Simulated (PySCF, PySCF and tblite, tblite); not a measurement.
# C5H6O2: conformers and averaged spectra

Which conformers does C5H6O2 (`OCc1ccoc1`) populate, and what do their averaged NMR parameters look like?

Programs: PySCF 2.14.0 with density-fitted response routines of our own, and tblite 0.8.0. All values are computed, except where a source is named. Atoms count from 0 throughout.

## 1. The starting structure

13 atoms, charge 0, multiplicity 1; geometry from: MMFF94s geometry.

Bonds of the start (Å): C1–C2 1.50, C1–H8 1.10, C1–H9 1.09, C2–C3 1.43, C2–C6 1.37, C3–C4 1.38, C3–H10 1.07, C4–H11 1.08, C4–O5 1.35, C6–H12 1.10, O0–C1 1.41, O0–H7 0.98, O5–C6 1.35.

## 2. GFN2-xTB relaxation, conformer 1

Job settings and geometry (Å):

```
{"job": {"xc": "GFN2-xTB", "basis": "xTB", "kind": "relax"}, "charge": 0, "multiplicity": 1}
O     -2.207000     0.772100    -0.516200
C     -1.561900    -0.423300    -0.145300
C     -0.090500    -0.219700     0.050900
C      0.816600     0.343600    -0.900900
C      2.048800     0.333400    -0.276800
O      1.953300    -0.181600     0.964700
C      0.658000    -0.511300     1.158700
H     -1.917600     1.463800     0.115700
H     -2.018600    -0.795600     0.786700
H     -1.738900    -1.173500    -0.913600
H      0.594100     0.690100    -1.891500
H      3.034200     0.646800    -0.588200
H      0.425200    -0.944300     2.138100
```

Run with:

```
OMP_NUM_THREADS=1 python ens_run.py task.json out
```

This one command runs the whole study; its stages follow in the order run.

The program printed:

```text
step      E/eV     max force
  0    -595.06639    1.182
  1    -595.09562    0.486
  2    -595.10656    0.285
  3    -595.11425    0.210
  4    -595.11904    0.154
  5    -595.12111    0.121
  6    -595.12282    0.112
  7    -595.12410    0.082
  8    -595.12472    0.056
  9    -595.12496    0.039
 10    -595.12496    0.039
 11    -595.12505    0.032
 12    -595.12523    0.027
 13    -595.12529    0.026
 14    -595.12538    0.021
 15    -595.12544    0.024
 16    -595.12551    0.025
 17    -595.12557    0.022
 18    -595.12564    0.019
 19    -595.12569    0.021
 20    -595.12573    0.015
 21    -595.12576    0.015
 22    -595.12578    0.016
 23    -595.12582    0.020
 24    -595.12587    0.027
 25    -595.12594    0.027
 26    -595.12601    0.028
 27    -595.12606    0.021
 28    -595.12610    0.016
 29    -595.12612    0.016
 30    -595.12614    0.013
 31    -595.12616    0.012
 32    -595.12618    0.011
 33    -595.12620    0.009
 34    -595.12621    0.007
 35    -595.12621    0.009
 36    -595.12622    0.010
 37    -595.12623    0.009
 38    -595.12625    0.008
 39    -595.12625    0.008
 40    -595.12626    0.009
 41    -595.12627    0.010
 42    -595.12628    0.011
 43    -595.12630    0.013
 44    -595.12632    0.010
 45    -595.12633    0.010
 46    -595.12635    0.010
 47    -595.12635    0.009
 48    -595.12636    0.009
 49    -595.12637    0.011
 50    -595.12639    0.012
 51    -595.12641    0.014
 52    -595.12643    0.012
 53    -595.12646    0.015
 54    -595.12649    0.017
 55    -595.12653    0.027
 56    -595.12662    0.041
 57    -595.12676    0.053
 58    -595.12696    0.057
 59    -595.12720    0.044
 60    -595.12744    0.035
 61    -595.12764    0.038
 62    -595.12778    0.063
 63    -595.12777    0.082
 64    -595.12807    0.059
 65    -595.12821    0.051
 66    -595.12837    0.032
 67    -595.12852    0.021
 68    -595.12857    0.014
 69    -595.12861    0.024
 70    -595.12867    0.016
 71    -595.12875    0.016
 72    -595.12880    0.013
 73    -595.12882    0.011
 74    -595.12884    0.015
 75    -595.12885    0.010
 76    -595.12886    0.009
 77    -595.12887    0.010
 78    -595.12888    0.011
 79    -595.12889    0.009
 80    -595.12889    0.004
 81    -595.12889    0.003
```

The energy fell by 0.062 eV, and the atoms moved 0.24 Å (root mean square).

**GFN2-xTB relaxation, conformer 2**

Job settings and geometry (Å):

```
{"job": {"xc": "GFN2-xTB", "basis": "xTB", "kind": "relax"}, "charge": 0, "multiplicity": 1}
O     -1.975600     0.334200     1.058100
C     -1.427200     0.455800    -0.249300
C      0.011600     0.044000    -0.212900
C      0.805200    -0.159600     0.947500
C      2.041100    -0.505200     0.496300
O      2.071000    -0.527600    -0.847900
C      0.839800    -0.197200    -1.272500
H     -2.900100     0.601100     1.026800
H     -1.976400    -0.188500    -0.977700
H     -1.495500     1.512500    -0.609600
H      0.472700    -0.062600     1.960600
H      2.948800    -0.749500     1.011300
H      0.676300    -0.164900    -2.332600
```

The program printed:

```text
step      E/eV     max force
  0    -595.01191    0.536
  1    -595.02048    0.255
  2    -595.02352    0.089
  3    -595.02375    0.057
  4    -595.02386    0.034
  5    -595.02393    0.029
  6    -595.02398    0.029
  7    -595.02403    0.018
  8    -595.02406    0.017
  9    -595.02408    0.015
 10    -595.02409    0.016
 11    -595.02411    0.011
 12    -595.02413    0.012
 13    -595.02414    0.016
 14    -595.02416    0.018
 15    -595.02420    0.021
 16    -595.02424    0.021
 17    -595.02428    0.017
 18    -595.02432    0.016
 19    -595.02436    0.020
 20    -595.02440    0.018
 21    -595.02443    0.017
 22    -595.02447    0.016
 23    -595.02452    0.021
 24    -595.02458    0.023
 25    -595.02464    0.018
 26    -595.02469    0.018
 27    -595.02475    0.023
 28    -595.02484    0.035
 29    -595.02501    0.053
 30    -595.02533    0.070
 31    -595.02577    0.074
 32    -595.02634    0.090
 33    -595.02693    0.099
 34    -595.02720    0.145
 35    -595.02842    0.144
 36    -595.02958    0.086
 37    -595.03066    0.168
 38    -595.03255    0.101
 39    -595.03433    0.124
 40    -595.03605    0.076
 41    -595.03672    0.091
 42    -595.03757    0.090
 43    -595.03813    0.122
 44    -595.03874    0.060
 45    -595.03943    0.047
 46    -595.04067    0.073
 47    -595.04157    0.129
 48    -595.04244    0.129
 49    -595.04366    0.063
 50    -595.04396    0.166
 51    -595.04493    0.057
 52    -595.04559    0.054
 53    -595.04628    0.139
 54    -595.04681    0.058
 55    -595.04710    0.052
 56    -595.04778    0.098
 57    -595.04814    0.043
 58    -595.04832    0.036
 59    -595.04868    0.030
 60    -595.04886    0.044
 61    -595.04902    0.034
 62    -595.04912    0.026
 63    -595.04920    0.028
 64    -595.04928    0.024
 65    -595.04936    0.028
 66    -595.04945    0.027
 67    -595.04959    0.036
 68    -595.04982    0.038
 69    -595.05011    0.044
 70    -595.05034    0.044
 71    -595.05045    0.031
 72    -595.05051    0.023
 73    -595.05056    0.024
 74    -595.05064    0.032
 75    -595.05072    0.029
 76    -595.05078    0.020
 77    -595.05082    0.016
 78    -595.05085    0.013
 79    -595.05086    0.012
 80    -595.05087    0.011
 81    -595.05089    0.009
 82    -595.05091    0.014
 83    -595.05095    0.020
 84    -595.05101    0.028
 85    -595.05108    0.023
 86    -595.05116    0.028
 87    -595.05126    0.035
 88    -595.05136    0.041
 89    -595.05149    0.027
 90    -595.05154    0.022
 91    -595.05155    0.009
 92    -595.05157    0.016
 93    -595.05158    0.011
 94    -595.05160    0.009
 95    -595.05162    0.010
 96    -595.05164    0.013
 97    -595.05165    0.007
 98    -595.05165    0.019
 99    -595.05167    0.006
100    -595.05167    0.006
101    -595.05168    0.006
102    -595.05169    0.007
103    -595.05170    0.008
104    -595.05170    0.006
105    -595.05171    0.006
106    -595.05171    0.004
```

Gain 0.040 eV; displacement 0.70 Å root mean square.

GFN2-xTB relaxation, conformer 3:

Job settings and geometry (Å):

```
{"job": {"xc": "GFN2-xTB", "basis": "xTB", "kind": "relax"}, "charge": 0, "multiplicity": 1}
O     -2.198200     0.752300    -0.864600
C     -1.474500    -0.285400    -0.250500
C     -0.001100    -0.023500    -0.248100
C      1.044900    -0.968900    -0.286300
C      2.220300    -0.265400    -0.257000
O      1.961700     1.067500    -0.231700
C      0.618000     1.212800    -0.227500
H     -3.134900     0.496100    -0.830700
H     -1.814900    -0.393000     0.793200
H     -1.691700    -1.223100    -0.768500
H      0.956300    -2.055400    -0.305700
H      3.262900    -0.542300    -0.273800
H      0.246900     2.228800    -0.192800
```

The program printed:

```text
step      E/eV     max force
  0    -595.00753    1.177
  1    -595.03944    0.441
  2    -595.04736    0.241
  3    -595.05388    0.178
  4    -595.05752    0.171
  5    -595.06009    0.150
  6    -595.06244    0.174
  7    -595.06465    0.117
  8    -595.06590    0.090
  9    -595.06635    0.040
 10    -595.06654    0.040
 11    -595.06654    0.040
 12    -595.06664    0.035
 13    -595.06698    0.045
 14    -595.06712    0.042
 15    -595.06729    0.034
 16    -595.06741    0.031
 17    -595.06755    0.034
 18    -595.06766    0.033
 19    -595.06778    0.035
 20    -595.06793    0.048
 21    -595.06813    0.047
 22    -595.06832    0.029
 23    -595.06844    0.026
 24    -595.06850    0.026
 25    -595.06857    0.025
 26    -595.06867    0.026
 27    -595.06876    0.026
 28    -595.06883    0.022
 29    -595.06887    0.020
 30    -595.06890    0.017
 31    -595.06894    0.016
 32    -595.06897    0.014
 33    -595.06900    0.016
 34    -595.06903    0.018
 35    -595.06906    0.018
 36    -595.06910    0.018
 37    -595.06915    0.017
 38    -595.06921    0.025
 39    -595.06930    0.035
 40    -595.06942    0.041
 41    -595.06960    0.045
 42    -595.06986    0.051
 43    -595.07024    0.067
 44    -595.07080    0.082
 45    -595.07157    0.089
 46    -595.07226    0.081
 47    -595.07285    0.085
 48    -595.07352    0.066
 49    -595.07380    0.144
 50    -595.07503    0.072
 51    -595.07555    0.049
 52    -595.07582    0.043
 53    -595.07596    0.037
 54    -595.07614    0.047
 55    -595.07642    0.042
 56    -595.07663    0.027
 57    -595.07667    0.025
 58    -595.07670    0.019
 59    -595.07672    0.010
 60    -595.07673    0.007
 61    -595.07675    0.006
 62    -595.07676    0.007
 63    -595.07677    0.007
 64    -595.07677    0.006
 65    -595.07678    0.007
 66    -595.07679    0.008
 67    -595.07680    0.008
 68    -595.07681    0.008
 69    -595.07682    0.008
 70    -595.07683    0.006
 71    -595.07684    0.006
 72    -595.07684    0.006
 73    -595.07685    0.008
 74    -595.07686    0.008
 75    -595.07686    0.005
 76    -595.07687    0.003
```

The energy fell by 0.069 eV, and the atoms moved 0.28 Å (root mean square).

## 3. DFT optimisation, start 1: PBE0-D3(BJ)/def2-SVP

Job settings and geometry (Å):

```
{"job": {"kind": "geom", "xc": "PBE0", "basis": "def2-SVP", "d3": "d3bj", "grid": 1, "maxiter": 40}, "charge": 0, "multiplicity": 1}
O     -2.240350     0.819883    -0.282525
C     -1.539833    -0.405310    -0.203575
C     -0.071900    -0.215128     0.011917
C      0.886770     0.209431    -0.949904
C      2.072166     0.282381    -0.290604
O      1.920722    -0.060571     0.999525
C      0.623023    -0.354269     1.177922
H     -2.057043     1.333560     0.511887
H     -1.950281    -1.029872     0.603474
H     -1.721008    -0.900585    -1.160510
H      0.699634     0.426122    -1.980955
H      3.057433     0.553830    -0.613660
H      0.316279    -0.658985     2.159280
```

The program printed:

```text
step      E/eV     max force
  0     -9358.53842   0.8339
  1     -9358.58452   0.2338
  2     -9358.58344   0.4944
  3     -9358.58874   0.2919
  4     -9358.59271   0.1457
  5     -9358.59553   0.2413
  6     -9358.59736   0.1662
  7     -9358.59903   0.0565
  8     -9358.59981   0.2092
  9     -9358.60091   0.0374
 10     -9358.60126   0.0330
 11     -9358.60140   0.0392
 12     -9358.60145   0.0054
```

Wall time 77 s (1 thread of Arm Neoverse V1, shared host); peak memory 0.48 GiB.

The energy fell by 0.063 eV, and the atoms moved 0.29 Å (root mean square).

## 4. DFT optimisation, start 2: PBE0-D3(BJ)/def2-SVP

Job settings and geometry (Å):

```
{"job": {"kind": "geom", "xc": "PBE0", "basis": "def2-SVP", "d3": "d3bj", "grid": 1, "maxiter": 40}, "charge": 0, "multiplicity": 1}
O     -2.218873    -0.347087     0.388988
C     -1.362761     0.662490    -0.115441
C     -0.193258     0.006835    -0.773016
C      1.031246    -0.373934    -0.159789
C      1.769951    -0.965889    -1.134271
O      1.096441    -0.981305    -2.296214
C     -0.089457    -0.397180    -2.071411
H     -3.120483    -0.010500     0.413399
H     -1.896930     1.283188    -0.849648
H     -1.009081     1.307337     0.701750
H      1.307765    -0.224536     0.863354
H      2.750549    -1.398952    -1.128517
H     -0.769108    -0.321749    -2.896648
```

The program printed:

```text
step      E/eV     max force
  0     -9358.41943   0.7941
  1     -9358.45374   0.8778
  2     -9358.41331   0.9828
  3     -9358.46767   0.1090
  4     -9358.47567   0.1567
  5     -9358.47960   0.6312
  6     -9358.48489   0.3114
  7     -9358.48899   0.3118
  8     -9358.49867   0.1985
  9     -9358.50075   0.6485
 10     -9358.50567   0.0983
 11     -9358.50852   0.0594
 12     -9358.51135   0.2447
 13     -9358.51302   0.1836
 14     -9358.51388   0.1030
 15     -9358.51480   0.0938
 16     -9358.51518   0.0939
 17     -9358.51547   0.0297
 18     -9358.51574   0.0657
 19     -9358.51590   0.1123
 20     -9358.51608   0.1158
 21     -9358.51724   0.0432
 22     -9358.51756   0.0676
 23     -9358.51762   0.0284
 24     -9358.51764   0.0314
 25     -9358.51767   0.0141
```

Wall time 2.6 min (1 thread of Arm Neoverse V1, shared host); peak memory 0.49 GiB.

Gain 0.098 eV; displacement 0.45 Å root mean square.

## 5. DFT optimisation, start 3: PBE0-D3(BJ)/def2-SVP

Job settings and geometry (Å):

```
{"job": {"kind": "geom", "xc": "PBE0", "basis": "def2-SVP", "d3": "d3bj", "grid": 1, "maxiter": 40}, "charge": 0, "multiplicity": 1}
O     -2.183593     0.874692    -0.490850
C     -1.462968    -0.326434    -0.331857
C     -0.170393    -0.042211     0.358673
C      1.038881    -0.780309     0.237934
C      1.937634    -0.155855     1.043434
O      1.378114     0.903832     1.647489
C      0.102740     0.968030     1.229650
H     -3.124870     0.673854    -0.506804
H     -2.040416    -1.050982     0.265142
H     -1.255675    -0.788406    -1.310882
H      1.202948    -1.649900    -0.364692
H      2.966483    -0.362508     1.262276
H     -0.514283     1.757314     1.606115
```

The program printed:

```text
step      E/eV     max force
  0     -9358.47614   0.6796
  1     -9358.50910   1.0063
  2     -9358.50444   0.4457
  3     -9358.52128   0.2814
  4     -9358.52384   0.3721
  5     -9358.52155   0.4002
  6     -9358.52919   0.1484
  7     -9358.53261   0.3021
  8     -9358.53546   0.1262
  9     -9358.53665   0.1580
 10     -9358.53697   0.1103
 11     -9358.53731   0.0688
 12     -9358.53743   0.0312
 13     -9358.53750   0.0234
```

Wall time 85 s (1 thread of Arm Neoverse V1, shared host); peak memory 0.49 GiB.

Gain 0.061 eV; displacement 0.20 Å root mean square.

## 6. DFT optimisation, start 4: PBE0-D3(BJ)/def2-SVP

Job settings and geometry (Å):

```
{"job": {"kind": "geom", "xc": "PBE0", "basis": "def2-SVP", "d3": "d3bj", "grid": 1, "maxiter": 40}, "charge": 0, "multiplicity": 1}
O     -2.022371     0.451400     1.061781
C     -1.446759     0.364096    -0.237117
C     -0.301422    -0.580008    -0.279207
C     -0.070134    -1.723618     0.538583
C      1.118443    -2.273063     0.121799
O      1.640965    -1.548329    -0.899267
C      0.779503    -0.527045    -1.137427
H     -2.956487     0.685393     0.935234
H     -2.226233     0.036246    -0.933081
H     -1.115342     1.365954    -0.530160
H     -0.702864    -2.092920     1.334282
H      1.697047    -3.131822     0.431598
H      1.067849     0.143276    -1.935335
```

The program printed:

```text
step      E/eV     max force
  0     -9358.42975   1.0829
  1     -9358.50253   0.2784
  2     -9358.50835   0.2550
  3     -9358.51137   0.0712
  4     -9358.50937   0.5786
  5     -9358.51334   0.1962
  6     -9358.51426   0.1944
  7     -9358.51510   0.0771
  8     -9358.51540   0.0657
  9     -9358.51584   0.0662
 10     -9358.51612   0.0796
 11     -9358.51630   0.0756
 12     -9358.51649   0.0605
 13     -9358.51657   0.0341
 14     -9358.51666   0.0576
 15     -9358.51671   0.0138
```

Run time: 96 s. Hardware: 1 thread of Arm Neoverse V1, shared host; peak memory 0.49 GiB.

The energy fell by 0.087 eV, and the atoms moved 0.23 Å (root mean square).

## 7. Shieldings, conformer 1: WP04/pcSseg-1 in chloroform

Job settings and geometry (Å):

```
{"job": {"xc": "WP04", "basis": "pcSseg-1", "solvent": "chloroform", "kind": "nmr", "pop": true}, "charge": 0, "multiplicity": 1}
O     -2.191585     0.756115    -0.589479
C     -1.561229    -0.403596    -0.111342
C     -0.089502    -0.222596     0.076148
C      0.820320     0.359507    -0.869921
C      2.045804     0.332420    -0.278210
O      1.964630    -0.215227     0.951763
C      0.673762    -0.541539     1.162768
H     -1.953964     1.478719     0.001899
H     -2.010029    -0.770185     0.833510
H     -1.750207    -1.182290    -0.868713
H      0.572620     0.749031    -1.854927
H      3.034338     0.655871    -0.594151
H      0.440652    -0.995741     2.122927
```

The program printed:

```text
coarse grid: 11328 points
cycle   1  E = -351.9048877905  dE =  1.191e+00  |g| = 1.079e+00  |ddm| = 3.444e+00
cycle   2  E = -351.6270573050  dE =  2.778e-01  |g| = 1.634e+00  |ddm| = 1.961e+00
cycle   3  E = -352.1010705601  dE = -4.740e-01  |g| = 2.020e-01  |ddm| = 1.357e+00
cycle   4  E = -352.1078016143  dE = -6.731e-03  |g| = 9.686e-02  |ddm| = 2.062e-01
cycle   5  E = -352.1096563213  dE = -1.855e-03  |g| = 3.434e-02  |ddm| = 9.290e-02
cycle   6  E = -352.1099244458  dE = -2.681e-04  |g| = 6.089e-03  |ddm| = 3.133e-02
cycle   7  E = -352.1099321485  dE = -7.703e-06  |g| = 1.629e-03  |ddm| = 5.460e-03
final grid: 110688 points
cycle   8  E = -352.2006279785  dE = -5.227e-05  |g| = 9.438e-03  |ddm| = 3.978e-02
cycle   9  E = -352.2006009497  dE =  2.703e-05  |g| = 1.537e-02  |ddm| = 1.591e-02
cycle  10  E = -352.2006451387  dE = -4.419e-05  |g| = 2.226e-03  |ddm| = 1.007e-02
cycle  11  E = -352.2006461699  dE = -1.031e-06  |g| = 4.101e-04  |ddm| = 1.757e-03
cycle  12  E = -352.2006461960  dE = -2.607e-08  |g| = 2.301e-04  |ddm| = 4.958e-04
cycle  13  E = -352.2006462089  dE = -1.291e-08  |g| = 3.074e-05  |ddm| = 2.064e-04
cycle  14  E = -352.2006462090  dE = -1.306e-10  |g| = 1.959e-05  |ddm| = 3.573e-05
converged SCF energy = -352.2006462090

GIAO shielding tensors (ppm)
atom      isotropic    diamagn.    paramagn.     s11        s22        s33       span
  0 O      279.585     391.671    -112.085    234.850    289.361    314.545     79.695
  1 C      111.361     241.260    -129.899     85.105     99.224    149.755     64.650
  2 C       38.235     261.760    -223.524    -36.750     18.995    132.460    169.210
  3 C       54.084     251.758    -197.674    -35.306     50.243    147.316    182.622
  4 C       23.738     254.619    -230.881    -54.480     31.202     94.492    148.972
  5 O       35.635     399.330    -363.696    -87.225    -44.560    238.689    325.914
  6 C       28.404     253.968    -225.564    -44.501     36.077     93.635    138.136
  7 H       30.673      32.426      -1.753     23.210     28.477     40.332     17.122
  8 H       27.028      28.721      -1.694     22.118     27.253     31.712      9.595
  9 H       27.137      27.756      -0.619     23.792     26.528     31.091      7.299
 10 H       24.815      32.533      -7.717     22.675     24.559     27.213      4.539
 11 H       24.227      29.718      -5.491     21.451     25.522     25.709      4.257
 12 H       24.334      31.901      -7.568     21.502     25.117     26.383      4.882
```

Run time: 15 s. Hardware: 1 thread of Arm Neoverse V1, shared host; peak memory 0.86 GiB.

This run: HOMO -7.84 eV, LUMO -1.96 eV; dipole 1.06 D.

## 8. Single-point energy, conformer 1: PBE0/def2-TZVP in chloroform

Changed since step 7:

```diff
@@ -1,2 +1,2 @@
-{"job": {"xc": "WP04", "basis": "pcSseg-1", "solvent": "chloroform", "kind": "nmr", "pop": true}, "charge": 0, "multiplicity": 1}
+{"job": {"xc": "PBE0", "basis": "def2-TZVP", "solvent": "chloroform", "kind": "sp"}, "charge": 0, "multiplicity": 1}
 O     -2.191585     0.756115    -0.589479
```

The program printed:

```text
coarse grid: 11328 points
cycle   1  E = -344.2265043815  dE =  1.283e+00  |g| = 6.977e-01  |ddm| = 2.921e+00
cycle   2  E = -344.1477376866  dE =  7.877e-02  |g| = 9.786e-01  |ddm| = 1.677e+00
cycle   3  E = -344.3151180158  dE = -1.674e-01  |g| = 8.145e-02  |ddm| = 1.172e+00
cycle   4  E = -344.3161050477  dE = -9.870e-04  |g| = 4.102e-02  |ddm| = 8.935e-02
cycle   5  E = -344.3164595490  dE = -3.545e-04  |g| = 1.527e-02  |ddm| = 3.570e-02
cycle   6  E = -344.3165078303  dE = -4.828e-05  |g| = 4.607e-03  |ddm| = 1.289e-02
cycle   7  E = -344.3165121547  dE = -4.324e-06  |g| = 8.215e-04  |ddm| = 3.543e-03
final grid: 110688 points
cycle   8  E = -344.3041418511  dE = -5.879e-05  |g| = 1.072e-02  |ddm| = 8.669e-02
cycle   9  E = -344.3041137226  dE =  2.813e-05  |g| = 1.640e-02  |ddm| = 1.646e-02
cycle  10  E = -344.3041622174  dE = -4.849e-05  |g| = 1.910e-03  |ddm| = 1.052e-02
cycle  11  E = -344.3041629766  dE = -7.592e-07  |g| = 4.074e-04  |ddm| = 1.370e-03
cycle  12  E = -344.3041630026  dE = -2.597e-08  |g| = 1.854e-04  |ddm| = 4.638e-04
cycle  13  E = -344.3041630099  dE = -7.343e-09  |g| = 1.905e-05  |ddm| = 1.753e-04
cycle  14  E = -344.3041630100  dE = -6.082e-11  |g| = 7.535e-06  |ddm| = 2.371e-05
converged SCF energy = -344.3041630100
```

It took 15 s on 1 thread of Arm Neoverse V1, shared host; peak memory 0.94 GiB.

Key values: HOMO -6.65 eV, LUMO 0.22 eV; dipole 1.18 D.

[end of part 1 of 3]
